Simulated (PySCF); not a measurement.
# One shape, several levels: IBr (iodine monobromide)

Wanted: a comparison of 6 runs (HF/STO-3G, HF/3-21G, BLYP/def2-TZVP, SVWN5/def2-TZVP, SCS-MP2/def2-TZVP, CCSD(T)/def2-TZVP) of IBr (iodine monobromide). The job is set up through a Python script.

The calculation is run with PySCF 2.14.0.

2 further runs of the same task are left out: 2 set aside as unsound or not needed.

**1. The system as given**

IBr: 2 atoms, total charge 0, spin state singlet. SMILES: `BrI`. The shape is that of a PBE0-D4/def2-TZVP optimisation.

Bond lengths: Br1–I2 2.464 Å.

**2. The energy at HF/STO-3G (run 1)**

Contents of input.xyz:

```xyz
2
BrI
Br     0.000000     0.000000    -0.002890
I      0.000000     0.000000     2.460860
```

Contents of input.py:

```python
from pyscf import gto, scf

system = gto.M(
    atom='input.xyz',
    verbose=3,
    basis='sto-3g',
    max_memory=1860,
)

mf = scf.RHF(system)
mf.conv_tol = 1e-10
mf.kernel()
if not mf.converged:
    mf = mf.newton().run(mf.mo_coeff, mf.mo_occ)

energy = mf.e_tot
print(f'total energy: {energy:.8f} hartree')
```

Run with:

```console
$ OMP_NUM_THREADS=1 python input.py
```

Output:

```text
converged SCF energy = -9395.366303237
total energy: -9395.36630324 hartree
```

Run time: 1.1 s. Hardware: 1 thread of Arm Neoverse N1, shared host; peak memory 0.12 GiB.

**3. The energy at HF/3-21G (run 2)**

Contents of input.py:

```python
from pyscf import gto, scf

mol = gto.Mole()
mol.atom = '''
Br     0.000000     0.000000    -0.002890
I      0.000000     0.000000     2.460860
'''
mol.verbose = 4
mol.basis = '3-21g'
mol.max_memory = 1860
mol.build()

mf = scf.RHF(mol)
mf.conv_tol = 1e-10
mf.kernel()
if not mf.converged:
    mf = mf.newton().run(mf.mo_coeff, mf.mo_occ)

energy = mf.e_tot
print('E = %.10f Eh' % energy)
```

Run with:

```console
$ OMP_NUM_THREADS=1 python input.py
```

Output:

```text
PySCF version 2.14.0

[INPUT] num. atoms = 2
[INPUT] num. electrons = 88
[INPUT] charge = 0
[INPUT] spin (= nelec alpha-beta = 2S) = 0
[INPUT] symmetry False subgroup None
[INPUT] Mole.unit = angstrom
[INPUT] Symbol           X                Y                Z      unit          X                Y                Z       unit  Magmom
[INPUT]  1 Br     0.000000000000   0.000000000000  -0.002890000000 AA    0.000000000000   0.000000000000  -0.005461308500 Bohr   0.0
[INPUT]  2 I      0.000000000000   0.000000000000   2.460860000000 AA    0.000000000000   0.000000000000   4.650351430897 Bohr   0.0

nuclear repulsion = 398.426677323836
number of shells = 23
number of NR pGTOs = 135
number of NR cGTOs = 53
basis = 3-21g
ecp = {}

******** <class 'pyscf.scf.hf.RHF'> ********
method = RHF
initial guess = minao
damping factor = 0
level_shift factor = 0
DIIS = <class 'pyscf.scf.diis.CDIIS'>
diis_start_cycle = 1
diis_space = 8
diis_damp = 0
SCF conv_tol = 1e-10
SCF conv_tol_grad = None
SCF max_cycles = 50
direct_scf = True
direct_scf_tol = 1e-13
Set gradient conv threshold to 1e-05
Initial guess from minao.
init E= -9426.88729855524
  HOMO = -0.346563291154112  LUMO = -0.162742838102628  gap/eV = 5.00201
cycle= 1 E= -9447.33279005051  delta_E= -20.4  |g|= 0.174  |ddm|= 1.92
  HOMO = -0.375112846191141  LUMO = -0.0043024424081759  gap/eV = 10.09027
cycle= 2 E= -9447.33923795731  delta_E= -0.00645  |g|= 0.0229  |ddm|= 0.289
  HOMO = -0.375224039471237  LUMO = -0.00634660339386461  gap/eV = 10.03767
cycle= 3 E= -9447.33944891603  delta_E= -0.000211  |g|= 0.00638  |ddm|= 0.0585
  HOMO = -0.375412255762191  LUMO = -0.00588594307384116  gap/eV = 10.05532
cycle= 4 E= -9447.33946543946  delta_E= -1.65e-05  |g|= 0.00135  |ddm|= 0.0139
  HOMO = -0.375271063956365  LUMO = -0.00589246817193123  gap/eV = 10.05130
cycle= 5 E= -9447.33946623128  delta_E= -7.92e-07  |g|= 0.000139  |ddm|= 0.00361
  HOMO = -0.375303849805562  LUMO = -0.00593558481029155  gap/eV = 10.05102
cycle= 6 E= -9447.33946624476  delta_E= -1.35e-08  |g|= 3.76e-05  |ddm|= 0.000402
  HOMO = -0.375294476026613  LUMO = -0.00592901017074876  gap/eV = 10.05095
cycle= 7 E= -9447.33946624571  delta_E= -9.51e-10  |g|= 5.67e-06  |ddm|= 0.000128
  HOMO = -0.375295497321707  LUMO = -0.00593046777575612  gap/eV = 10.05093
cycle= 8 E= -9447.33946624574  delta_E= -3.64e-11  |g|= 5.48e-07  |ddm|= 2.03e-05
  HOMO = -0.37529535673893  LUMO = -0.00593031277710543  gap/eV = 10.05093
Extra cycle  E= -9447.33946624576  delta_E= -1.09e-11  |g|= 1.55e-07  |ddm|= 1.4e-06
converged SCF energy = -9447.33946624576
E = -9447.3394662458 Eh
```

Run time: 1.1 s. Hardware: 1 thread of Arm Neoverse N1, shared host; peak memory 0.12 GiB.

Runs 3 to 5 aren't shown in full; the table further down has their settings and results.

**4. The energy at CCSD(T)/def2-TZVP (core potential) (run 6)**

Contents of job.py:

```python
from pyscf import gto, scf, cc

mol = gto.M(
    atom='''
Br   0.000000   0.000000  -0.002890
I    0.000000   0.000000   2.460860
''',
    charge=0,
    verbose=3,
    max_memory=1860,
    ecp={'I': 'def2-svp'},
    basis='def2-tzvp',
)

mf = scf.RHF(mol)
mf.conv_tol = 1e-10
mf.kernel()
if not mf.converged:
    mf = mf.newton().run(mf.mo_coeff, mf.mo_occ)

mycc = cc.CCSD(mf, frozen=13)
mycc.kernel()
e_t = mycc.ccsd_t()
e_final = mycc.e_tot + e_t
print(f'total energy: {e_final:.8f} hartree')
```

Run with:

```console
$ OMP_NUM_THREADS=1 python job.py
```

Output:

```text
converged SCF energy = -2869.08210767229
E(CCSD) = -2869.826263869596  E_corr = -0.7441561973036457
CCSD(T) correction = -0.0198012370992873
total energy: -2869.84606511 hartree
```

It took 1.8 min on 1 thread of Arm Neoverse N1, shared host; peak memory 0.6 GiB.

**5. Overview of the runs**

| run | level | core potential | integration grid | energy (Eh) | dipole moment (D) of the reference | HOMO energy (eV) | LUMO energy (eV) | wall time |
| --- | --- | --- | --- | --- | --- | --- | --- | --- |
| 1 | HF/STO-3G | – | – | -9395.366303 | 0.20 | -7.79 | 4.02 | 1.1 s |
| 2 | HF/3-21G | – | – | -9447.339466 | 1.02 | -10.21 | -0.16 | 1.1 s |
| 3 | BLYP/def2-TZVP (core potential) | def2-svp | 5 | -2871.845159 | 0.67 | -6.28 | -4.26 | 16 s |
| 4 | SVWN5/def2-TZVP (core potential) | def2-svp | 5 | -2867.918884 | 0.67 | -6.62 | -4.63 | 11 s |
| 5 | SCS-MP2/def2-TZVP (core potential) | def2-svp | – | -2869.771597 | 0.85 | -10.27 | -0.17 | 4.8 s |
| 6 | CCSD(T)/def2-TZVP (core potential) | def2-svp | – | -2869.846065 | 0.85 | -10.27 | -0.17 | 1.8 min |

**6. Results**

| quantity | value |
| --- | --- |
| run 6: total energy | -2869.84607 Eh |
| run 6: dipole moment (Hartree–Fock density) | 0.85 D |
| run 6: HOMO energy (Hartree–Fock orbitals) | -10.27 eV |
| run 6: LUMO energy (Hartree–Fock orbitals) | -0.17 eV |
| run 6: HOMO–LUMO gap (Hartree–Fock orbitals) | 10.11 eV |
| run 6: correlation energy (13 core orbitals frozen) | -764.0 mEh |
| run 6: (T) correction | -19.80 mEh |
| run 6: T1 diagnostic | 0.007 |

In words: Over runs 1, 2, 3, 4 the dipole moment (its size) runs from 0.20 D (HF/STO-3G) to 1.02 D (HF/3-21G). Over runs 1, 2, 3, 4 the HOMO–LUMO gap runs from 1.99 eV (SVWN5/def2-TZVP) to 11.81 eV (HF/STO-3G). The two ends differ in method and basis and core potential. Totals of different functionals can't be ranked against each other. Some runs of one species differ in core potentials or relativity; totals across that change don't compare. In run 1 the basis is minimal, so the values are rough. In runs 1, 2 relativity is left out where basis or elements ask for it. All runs together took 2.4 min, the longest 1.8 min.
